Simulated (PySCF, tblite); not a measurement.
# C3H7BF2O3: geometry, infrared bands and NMR shifts

Aim: predict the infrared bands and NMR shifts of C3H7BF2O3 (`COB(OC)OC(F)F`).

Computed with tblite 0.8.0 and PySCF 2.14.0, with density-fitted response routines of our own, on a single molecule in the gas phase. Atoms are numbered from 0 throughout.

## (1) The molecule as given

16 atoms, charge 0, multiplicity 1; geometry from: force field or distance geometry start.

Bonds of the start (Å): C0–O1 1.42, O1–B2 1.46, B2–O3 1.46, O3–C4 1.40, B2–O5 1.47, O5–C6 1.38, C6–F7 1.37, C6–F8 1.39, C0–H9 1.10, C0–H10 1.11, C0–H11 1.09, C4–H12 1.11, C4–H13 1.10, C4–H14 1.10, C6–H15 1.10.

## (2) Relaxing the molecule with GFN2-xTB

What the job is given:

```
{"job": {"kind": "relax", "xc": "GFN2-xTB", "basis": "xTB"}, "charge": 0, "multiplicity": 1}
C      1.727000    -1.497600     0.334600
O      0.540100    -1.054500     0.969000
B     -0.095500    -0.152100     0.014500
O      0.810900     0.710900    -0.744500
C      0.847900     1.992400    -0.188200
O     -1.476100     0.229500     0.323900
C     -2.429200    -0.486200    -0.380100
F     -3.183300     0.318500    -1.198700
F     -3.248500    -1.190000     0.488500
H      2.163700    -0.602500    -0.123400
H      1.409600    -2.219600    -0.444200
H      2.339600    -1.951800     1.109800
H     -0.057500     2.538600    -0.518500
H      0.813200     1.979800     0.915400
H      1.714800     2.590200    -0.514800
H     -1.884400    -1.196800    -1.013200
```

On the command line:

```
OMP_NUM_THREADS=1 python probes_run.py task.json out
```

This one command runs all jobs of the session in turn.

What it wrote:

```text
step      E/eV     max force
  0    -896.40979    3.998
  1    -896.92551    2.151
  2    -897.21608    2.187
  3    -897.33467    1.014
  4    -897.42797    0.747
  5    -897.47201    0.820
  6    -897.53196    0.567
  7    -897.57924    0.616
  8    -897.64115    0.725
  9    -897.70768    0.692
 10    -897.77606    0.645
 11    -897.83478    0.610
 12    -897.89993    0.707
 13    -897.97635    0.790
 14    -898.04379    0.741
 15    -898.09262    0.604
 16    -898.12222    0.434
 17    -898.14423    0.405
 18    -898.16847    0.495
 19    -898.19420    0.405
 20    -898.22332    0.430
 21    -898.24085    0.485
 22    -898.27215    0.411
 23    -898.29750    0.417
 24    -898.31607    0.379
 25    -898.33255    0.405
 26    -898.34685    0.431
 27    -898.36376    0.360
 28    -898.38550    0.350
 29    -898.40383    0.387
 30    -898.41715    0.287
 31    -898.42787    0.231
 32    -898.43659    0.224
 33    -898.44130    0.187
 34    -898.44455    0.158
 35    -898.44721    0.146
 36    -898.45019    0.172
 37    -898.45354    0.140
 38    -898.45633    0.138
 39    -898.45922    0.141
 40    -898.46211    0.161
 41    -898.46467    0.147
 42    -898.46633    0.094
 43    -898.46747    0.082
 44    -898.46873    0.109
 45    -898.47058    0.140
 46    -898.47295    0.141
 47    -898.47528    0.136
 48    -898.47728    0.118
 49    -898.47922    0.129
 50    -898.48091    0.117
 51    -898.48203    0.090
 52    -898.48270    0.068
 53    -898.48327    0.078
 54    -898.48397    0.101
 55    -898.48460    0.091
 56    -898.48510    0.066
 57    -898.48552    0.059
 58    -898.48601    0.068
 59    -898.48662    0.079
 60    -898.48723    0.065
 61    -898.48763    0.043
 62    -898.48786    0.038
 63    -898.48803    0.033
 64    -898.48821    0.032
 65    -898.48835    0.031
 66    -898.48842    0.025
 67    -898.48845    0.017
 68    -898.48848    0.010
 69    -898.48850    0.011
 70    -898.48852    0.013
 71    -898.48854    0.015
 72    -898.48859    0.018
 73    -898.48866    0.024
 74    -898.48875    0.026
 75    -898.48886    0.026
 76    -898.48896    0.023
 77    -898.48902    0.016
 78    -898.48906    0.011
 79    -898.48907    0.007
```

The steps of the relaxation: (not every step is listed)

```csv
step,energy from step 0 (eV),largest force (eV/Å)
0,0.0000,3.9984
1,-0.5157,2.1513
2,-0.8063,2.1869
3,-0.9249,1.0140
4,-1.0182,0.7475
5,-1.0622,0.8197
6,-1.1222,0.5668
7,-1.1694,0.6155
8,-1.2314,0.7248
14,-1.6340,0.7411
20,-1.8135,0.4303
26,-1.9371,0.4313
32,-2.0268,0.2236
38,-2.0465,0.1378
44,-2.0589,0.1091
50,-2.0711,0.1171
56,-2.0753,0.0658
62,-2.0781,0.0383
68,-2.0787,0.0099
74,-2.0790,0.0257
75,-2.0791,0.0260
76,-2.0792,0.0233
77,-2.0792,0.0164
78,-2.0793,0.0114
79,-2.0793,0.0071
```

Distances of close pairs at the start and the end, largest changes first:

| bond | before (Å) | after (Å) | change (Å) |
| --- | --- | --- | --- |
| B2–O3 | 1.464 | 1.343 | -0.121 |
| O1–B2 | 1.459 | 1.349 | -0.110 |
| B2–O5 | 1.465 | 1.397 | -0.068 |
| O5–C6 | 1.384 | 1.340 | -0.044 |
| C6–F8 | 1.386 | 1.356 | -0.030 |
| C6–F7 | 1.373 | 1.348 | -0.026 |
| O3–C4 | 1.398 | 1.417 | +0.020 |
| C4–H12 | 1.108 | 1.089 | -0.019 |

The final coordinates are the input of the step that follows.

## (3) Harmonic vibrations with GFN2-xTB

What the job is given:

```
{"job": {"kind": "ir", "xc": "GFN2-xTB", "basis": "xTB"}, "charge": 0, "multiplicity": 1}
C      1.628196    -1.804510     0.224249
O      0.320826    -1.307017    -0.005797
B      0.040535     0.010741    -0.072217
O      0.987664     0.955871     0.043549
C      0.725187     2.346346    -0.033248
O     -1.286419     0.379645    -0.306685
C     -2.264943    -0.531626    -0.394629
F     -3.293072    -0.001832    -1.086450
F     -2.769071    -0.830008     0.828091
H      2.379998    -1.055679    -0.023822
H      1.754024    -2.689288    -0.400406
H      1.723038    -2.081338     1.275940
H     -0.267822     2.537507    -0.437465
H      0.801956     2.772075     0.968920
H      1.485597     2.790041    -0.677062
H     -1.973291    -1.481983    -0.872883
```

What it wrote:

```text
mode    cm-1     km/mol
  1      16.2      0.31
  2      23.5      1.38
  3      43.4      0.20
  4      72.3      2.19
  5     110.6      2.57
  6     148.5      7.19
  7     153.8      5.13
  8     184.6      0.14
  9     259.3      3.35
 10     376.1      3.16
 11     424.5      1.01
 12     511.0     27.94
 13     521.9     11.60
 14     561.2     71.75
 15     604.3     47.28
 16     782.7     10.25
 17     999.4    275.43
 18    1025.9    165.13
 19    1055.9    157.09
 20    1067.6     28.95
 21    1126.8     11.58
 22    1128.6      6.38
 23    1134.2      0.82
 24    1145.4     24.08
 25    1182.7    620.87
 26    1220.6    263.53
 27    1266.2     25.94
 28    1293.9     21.25
 29    1320.9    676.92
 30    1393.8      7.31
 31    1410.7    137.26
 32    1458.2      5.82
 33    1460.3      8.68
 34    1465.9      7.71
 35    1468.0     14.34
 36    2889.2     45.16
 37    2967.9     18.23
 38    2970.3     26.31
 39    2984.4     21.53
 40    2987.6     19.20
 41    2994.0     16.38
 42    3003.9     15.95
```

The strongest bands and the atoms that carry them (share of the mass-weighted mode):

```csv
cm⁻¹,km/mol,atoms
561,71.8,"B2 49 %, O5 18 %"
999,275.4,"C6 62 %, F8 30 %"
1026,165.1,"C4 19 %, B2 14 %, C0 14 %, O3 13 %"
1056,157.1,"C6 42 %, F7 21 %"
1183,620.9,"O5 50 %, C6 40 %"
1221,263.5,"B2 34 %, O1 19 %, O3 18 %"
1321,676.9,"B2 50 %, O3 13 %, O1 11 %"
1411,137.3,"H12 14 %, H9 13 %, H10 12 %, H14 12 %"
```

## (4) Nuclear shieldings: PBE0/pcSseg-1

Same as in step 3 but for these lines:

```diff
@@ -1,2 +1,2 @@
-{"job": {"kind": "ir", "xc": "GFN2-xTB", "basis": "xTB"}, "charge": 0, "multiplicity": 1}
+{"job": {"kind": "nmr", "xc": "PBE0", "basis": "pcSseg-1"}, "charge": 0, "multiplicity": 1}
 C      1.628196    -1.804510     0.224249
```

Method: GIAO PBE0/pcSseg-1 NMR shielding, non-relativistic, gas phase.

What it wrote:

```text
coarse grid: 14120 points
cycle   1  E = -567.9356153080  dE =  1.421e+00  |g| = 1.096e+00  |ddm| = 3.303e+00
cycle   2  E = -567.7638776908  dE =  1.717e-01  |g| = 1.518e+00  |ddm| = 1.298e+00
cycle   3  E = -568.1358713403  dE = -3.720e-01  |g| = 6.545e-02  |ddm| = 7.806e-01
cycle   4  E = -568.1361938066  dE = -3.225e-04  |g| = 5.118e-02  |ddm| = 5.520e-02
cycle   5  E = -568.1366236138  dE = -4.298e-04  |g| = 8.084e-03  |ddm| = 2.846e-02
cycle   6  E = -568.1366340084  dE = -1.039e-05  |g| = 2.016e-03  |ddm| = 5.077e-03
cycle   7  E = -568.1366348808  dE = -8.724e-07  |g| = 3.756e-04  |ddm| = 1.373e-03
final grid: 139272 points
cycle   8  E = -568.2308360232  dE = -4.773e-05  |g| = 1.292e-02  |ddm| = 2.261e-02
cycle   9  E = -568.2308151234  dE =  2.090e-05  |g| = 1.719e-02  |ddm| = 1.385e-02
cycle  10  E = -568.2308653119  dE = -5.019e-05  |g| = 1.014e-03  |ddm| = 8.156e-03
cycle  11  E = -568.2308655180  dE = -2.061e-07  |g| = 2.631e-04  |ddm| = 8.277e-04
cycle  12  E = -568.2308655284  dE = -1.042e-08  |g| = 1.173e-04  |ddm| = 1.950e-04
cycle  13  E = -568.2308655307  dE = -2.353e-09  |g| = 2.474e-05  |ddm| = 7.397e-05
cycle  14  E = -568.2308655308  dE = -1.025e-10  |g| = 6.291e-06  |ddm| = 1.586e-05
converged SCF energy = -568.2308655308

GIAO shielding tensors (ppm)
atom      isotropic    diamagn.    paramagn.     s11        s22        s33       span
  0 C      132.361     243.659    -111.298    102.323    110.471    184.290     81.967
  1 O      268.282     398.340    -130.058    160.298    302.213    342.335    182.037
  2 B       85.018     201.550    -116.533     71.759     84.022     99.272     27.513
  3 O      268.180     397.515    -129.336    154.320    301.660    348.558    194.238
  4 C      131.972     243.783    -111.810    102.101    109.573    184.243     82.142
  5 O      182.053     399.616    -217.562    131.934    173.898    240.327    108.393
  6 C       65.914     238.201    -172.287     47.329     70.619     79.794     32.465
  7 F      275.971     468.582    -192.611    179.203    295.678    353.032    173.829
  8 F      257.589     472.894    -215.305    157.242    263.588    351.937    194.695
  9 H       27.365      29.950      -2.585     22.664     26.952     32.478      9.814
 10 H       27.953      28.303      -0.350     23.570     25.875     34.412     10.842
 11 H       27.889      28.904      -1.014     23.694     25.513     34.461     10.767
 12 H       27.213      29.777      -2.564     22.384     27.340     31.913      9.529
 13 H       27.826      28.686      -0.860     23.782     25.368     34.328     10.547
 14 H       27.879      28.208      -0.329     23.561     25.777     34.300     10.739
 15 H       24.834      28.748      -3.914     21.169     25.537     27.796      6.627
```

It took 25 s on 1 thread of Arm Neoverse V1, shared host; peak memory 0.83 GiB.

Shifts follow as δ = σ(reference) − σ, with reference shieldings (ppm) from runs at the same level and on the same kind of geometry: ¹H TMS 31.72, ¹³C TMS 186.9, ¹⁹F CFCl3 170.9, ¹⁷O H2O 336.1, ¹¹B BF3·OEt2 100.1. The references are single molecules in the gas phase, so shifts against H2O, NH3, PH3, H3PO4 or CFCl3 are not on the usual liquid scales and can be off by tens of ppm. Atoms listed in one row are averaged.

```
                      atoms                                environment  σ (ppm)  δ (ppm)  δ scaled to CDCl3
                         C6                 sp3 CH bonded to 2 F and O     65.9    121.0              116.2
                     C0, C4                  methyl carbon bonded to O    132.2     54.8               51.5
                        H15  hydrogen on an sp3 CH bonded to 2 F and O    24.83     6.88               6.59
H9, H10, H11, H12, H13, H14    hydrogen on a methyl carbon bonded to O    27.69     4.03               3.90
                         O5                      oxygen bonded to C, B    182.1    154.0                  –
                     O1, O3                      oxygen bonded to C, B    268.2     67.8                  –
                         B2                        boron bonded to 3 O     85.0     15.1                  –
                     F7, F8                    fluorine of a CF2 group    266.8    -95.8                  –
```

The scaled column applies a straight-line fit of computed shieldings to shifts measured in CDCl3, and one for carbons that bear F (root-mean-square error 0.16 ppm for H, 1.9 ppm for C).

The run also stored atomic charges by several schemes (e):

```
 atoms  Mulliken    IAO  Hirshfeld  ESP fit
C0, C4     -0.02  -0.20      -0.03    -0.20
O1, O3     -0.53  -0.42      -0.18    -0.39
    B2      0.68   0.61       0.30     0.79
    O5     -0.50  -0.42      -0.18    -0.40
    C6      0.71   0.62       0.20     0.45
F7, F8     -0.30  -0.31      -0.12    -0.22
```

Mayer bond orders: C0–O1 0.87, O1–B2 1.16, B2–O3 1.18, O3–C4 0.87, B2–O5 1.00, O5–C6 1.02, C6–F7 1.00, C6–F8 0.97.

## (5) Summary of results

| quantity | value |
| --- | --- |
| strongest single infrared mode (GFN2-xTB) | 1321 cm⁻¹, 677 km/mol |
| zero-point energy (GFN2-xTB) | 70.4 kcal/mol |
| ¹³C shifts against TMS (PBE0/pcSseg-1, means over atoms taken as alike) | 121.0, 54.8 ppm |
| ¹H shifts against TMS (PBE0/pcSseg-1, means over atoms taken as alike) | 6.88, 4.03 ppm |
| ¹⁷O shifts against H2O (PBE0/pcSseg-1, means over atoms taken as alike) | 154.0, 67.8 ppm |
| ¹¹B shifts against BF3·OEt2 (PBE0/pcSseg-1) | 15.1 ppm |
| ¹⁹F shifts against CFCl3 (PBE0/pcSseg-1, means over atoms taken as alike) | -95.8 ppm |

What this shows: Relaxing lowered the energy by 2.079 eV in 79 steps; the close pair that moved most is B2–O3, from 1.464 to 1.343 Å. No mode is imaginary among the 42: a minimum at this level. The strongest single mode, at 1321 cm⁻¹, has its largest shares on B2, O3 and O1 (the list is cut at 3 atoms). GFN2-xTB is a fitted tight-binding method: band positions and strengths are rough. Its intensities can rank the bands wrongly. H15 (hydrogen on an sp3 CH bonded to 2 F and O) lies farthest downfield among hydrogen, at 6.88 ppm; its carbon carries F and O, hence the downfield position.
